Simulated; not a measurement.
# Ba3HfO: what a guessed cell relaxes into, part 2 of 2

Where does this trial cell of Ba3HfO go when cell and atoms are let free?

DFT PBE, scalar-relativistic, plane waves, PAW. Earlier steps stand in the parts before.

## 4. Relaxation on the finer mesh

The end of the coarse run is made exact in the group found at a tolerance of 0.06 Å and reduced to its primitive cell.

Contents of input.yaml:

```yaml
crystal:
  lattice:
    - [5.9734421512, 0.0, 0.0]
    - [0.0, 5.9734421512, 0.0]
    - [0.0, 0.0, 5.9734421512]
  atoms:
    - { symbol: Ba, position: [0.5, 0.0, 0.5] }
    - { symbol: Ba, position: [0.0, 0.5, 0.5] }
    - { symbol: Ba, position: [0.5, 0.5, 0.0] }
    - { symbol: Hf, position: [0.5, 0.5, 0.5] }
    - { symbol: O, position: [0.0, 0.0, 0.0] }
basis:
  ecutwfc: 420
kpoints:
  mp_grid: { grid: [6, 6, 6] }
hamiltonian:
  xc: pbe
scf:
  occupations: { method: gaussian, width: 0.1 }
output:
  forces: true
  stress: true
  eigenvalues: true
relax:
  adjacent_minimum: "off"
  f_tol: 0.01
  max_steps: 80
  cell: { stress_tol: 0.05 }
```

Launch:

```console
$ dft run input.yaml --threads 1 --pin off --max-ram 2560MiB --backend cpu --events-out ev --progress --plain --runs-dir out
```

Output (excerpt; [...] marks lines left out):

```text
Warning: RAYON_NUM_THREADS=1 ignored (pool sized by the plan → 1); use --threads N
[...]
Pseudopotentials: kind: paw
Pseudopotential: Ba, paw, valence charge 10, recommended cutoff 420 eV (normal), Ba.paw
Pseudopotential: Hf, paw, valence charge 26, recommended cutoff 420 eV (normal), Hf.paw
Pseudopotential: O, paw, valence charge 6, recommended cutoff 420 eV (normal), O.paw
Functional definition: PBE
[...]
Crystal: 5 atoms, lattice volume = 213.144 Å³
Basis set: ecut = 420 eV, 4139 PW (Γ), exchange–correlation on 80×80×80 points (8 copies of the dense FFT grid, shifted against one another)
Bands: 38, of which v1, the nominal top of the filled ones, is band 31 counted from 1 (30 counted from 0)
Symmetry: 48 space group operations
Space group: Pm-3m (ITA 221), of the structure as read, at distance tolerance 6.0e-5 Å
k-points: 20 of 216
[...]
       -0.000000       0.034303      -0.000000
       -0.000000      -0.000000       0.034303
  P = ⅓ Tr σ = 0.0343 GPa (0.343 kbar)
--- Band table (eV; the first three rows and the last of 20) ---
[...]
--- Relaxed structure (2 steps of the walk, 2 accepted, 1 SCFs on fresh bases) ---
  F+E_penalty+E_count = -34130.73845684 eV   max|allowed force component| = 1.162e-28 eV/Å   (the final SCF, on the basis selected at the relaxed cell)
  cell:  # Å, volume = 213.6351 Å³
    - [5.978022754585474, -6.82100188637146e-35, 2.407412430484045e-35]
    - [-6.82100188637146e-35, 5.978022754585474, 0.0]
    - [2.407412430484045e-35, 0.0, 5.978022754585474]
  atoms:
    - { symbol: Ba, position: [0.49999999999999994, -8.920999967593543e-38, 0.49999999999999994] }
    - { symbol: Ba, position: [5.289628216078986e-37, 0.49999999999999994, 0.49999999999999994] }
    - { symbol: Ba, position: [0.49999999999999994, 0.49999999999999994, 0.0] }
    - { symbol: Hf, position: [0.49999999999999994, 0.49999999999999994, 0.49999999999999994] }
    - { symbol: O, position: [-2.304766579862987e-36, 4.7360014533842115e-37, 1.04952940795218e-38] }
```

Run time: 36 s. Hardware: 1 thread of Arm Neoverse V1, shared host; peak memory 0.5 GiB.

Step by step:

| step | E - E(step 1) (eV/cell) | largest force component (eV/Å) | pressure (GPa) | volume (Å³) |
| --- | --- | --- | --- | --- |
| 1 | 0.0000 | 0.0000 | 0.07 | 213.14 |
| 2 | 0.0000 | 0.0000 | 0.03 | 213.64 |
| 3 | -0.0001 | 0.0000 | 0.03 | 213.64 |

Step 1 is the start. Step 3 repeats the geometry before it on a plane-wave basis chosen anew for that cell, so its energy need not be comparable with the rows above.

|  | before | after | change |
| --- | --- | --- | --- |
| a (Å) | 5.973 | 5.978 | +0.1 % |
| b (Å) | 5.973 | 5.978 | +0.1 % |
| c (Å) | 5.973 | 5.978 | +0.1 % |
| volume (Å³/atom) | 42.63 | 42.73 | +0.2 % |
| shortest distance (Å) | 2.987 | 2.989 | +0.1 % |
| space group (0.01 Å) | Pm-3m | Pm-3m | same |

The run keeps the 48 symmetry operations of the start, so it could not have lowered the symmetry.

## 5. Variant: occupations.width 0.3

input.yaml, as its differences from that of step 4:

```diff
@@ -18,7 +18,7 @@
 scf:
-  occupations: { method: gaussian, width: 0.1 }
+  occupations: { method: gaussian, width: 0.3 }
 output:
   forces: true
+  eigenvalues: true
   stress: true
-  eigenvalues: true
 relax:
```

Launch:

```console
$ dft run input.yaml --threads 1 --pin off --max-ram 2560MiB --backend cpu --events-out ev --progress --plain --runs-dir out
```

Output (excerpt; [...] marks lines left out):

```text
Warning: RAYON_NUM_THREADS=1 ignored (pool sized by the plan → 1); use --threads N
[...]
[... 5 set-up lines as earlier in the session ...]
[...]
Crystal: 5 atoms, lattice volume = 213.144 Å³
Basis set: ecut = 420 eV, 4139 PW (Γ), exchange–correlation on 80×80×80 points (8 copies of the dense FFT grid, shifted against one another)
Bands: 38, of which v1, the nominal top of the filled ones, is band 31 counted from 1 (30 counted from 0)
[... 2 set-up lines as earlier in the session ...]
k-points: 20 of 216
[...]
--- Stress (GPa, compression-positive) ---
        0.017559       0.000000      -0.000000
        0.000000       0.017559       0.000000
       -0.000000       0.000000       0.017559
  P = ⅓ Tr σ = 0.0176 GPa (0.176 kbar)
--- Band table (eV; the first three rows and the last of 20) ---
[...]
--- Relaxed structure (3 steps of the walk, 3 accepted, 1 SCFs on fresh bases) ---
  F+E_penalty+E_count = -34130.85854040 eV   max|allowed force component| = 1.446e-29 eV/Å   (the final SCF, on the basis selected at the relaxed cell)
  cell:  # Å, volume = 217.4022 Å³
    - [6.0129557073480235, -6.422901132892979e-35, -5.777789833161708e-34]
    - [-6.422901132892979e-35, 6.0129557073480235, 0.0]
    - [-5.777789833161708e-34, 0.0, 6.0129557073480235]
  atoms:
    - { symbol: Ba, position: [0.5, 9.655670546953218e-38, 0.5] }
    - { symbol: Ba, position: [9.403783501389933e-37, 0.5, 0.5] }
    - { symbol: Ba, position: [0.5, 0.5, -6.716988208938573e-38] }
    - { symbol: Hf, position: [0.5, 0.5, 0.5] }
    - { symbol: O, position: [-9.90755759984745e-37, 3.956725866723695e-37, 3.1066070467564927e-37] }
```

Run time: 49 s. Hardware: 1 thread of Arm Neoverse V1, shared host; peak memory 0.52 GiB.

```tsv
run	ending	energy change	pressure (GPa)	gap (eV)	force (eV/Å)	cycles	time
step 4	converged	0	0.0	0.00	0.00	-	36 s
variant	converged	+0.6 meV/atom (σ→0)	0.0	0.00	0.00	-	49 s
```

Changing the smearing moves the energy by +0.6 meV/atom (σ→0 values), and the final volume goes from 213.64 to 217.40 Å³.

## 6. Results

The summary covers parts 1 to 2. Changes of volume or cell count from the first structure of part 1.

```
                                                              quantity                                                                      value
                                symmetry at the end (tolerance 0.05 Å)                                                space group Pm-3m (No. 221)
                                                     conventional cell  a = 5.978 Å, b = 5.978 Å, c = 5.978 Å, α = 90.00°, β = 90.00°, γ = 90.00°
                                                                volume                                                              42.73 Å³/atom
energy over the elements (uncorrected; H, N, O, F and Cl as molecules)                                                              +0.84 eV/atom
                                                       gap on the mesh                                                               none (metal)
```

In words: The space group Pm-3m (No. 221) is kept, and the volume per atom grows by 43.3 % from the first guess. The formation energy is positive, so the separate elements lie lower. No finished test with a distortion of lower symmetry is shown, so the end may be a saddle point. The runs treat Hf without spin-orbit coupling.
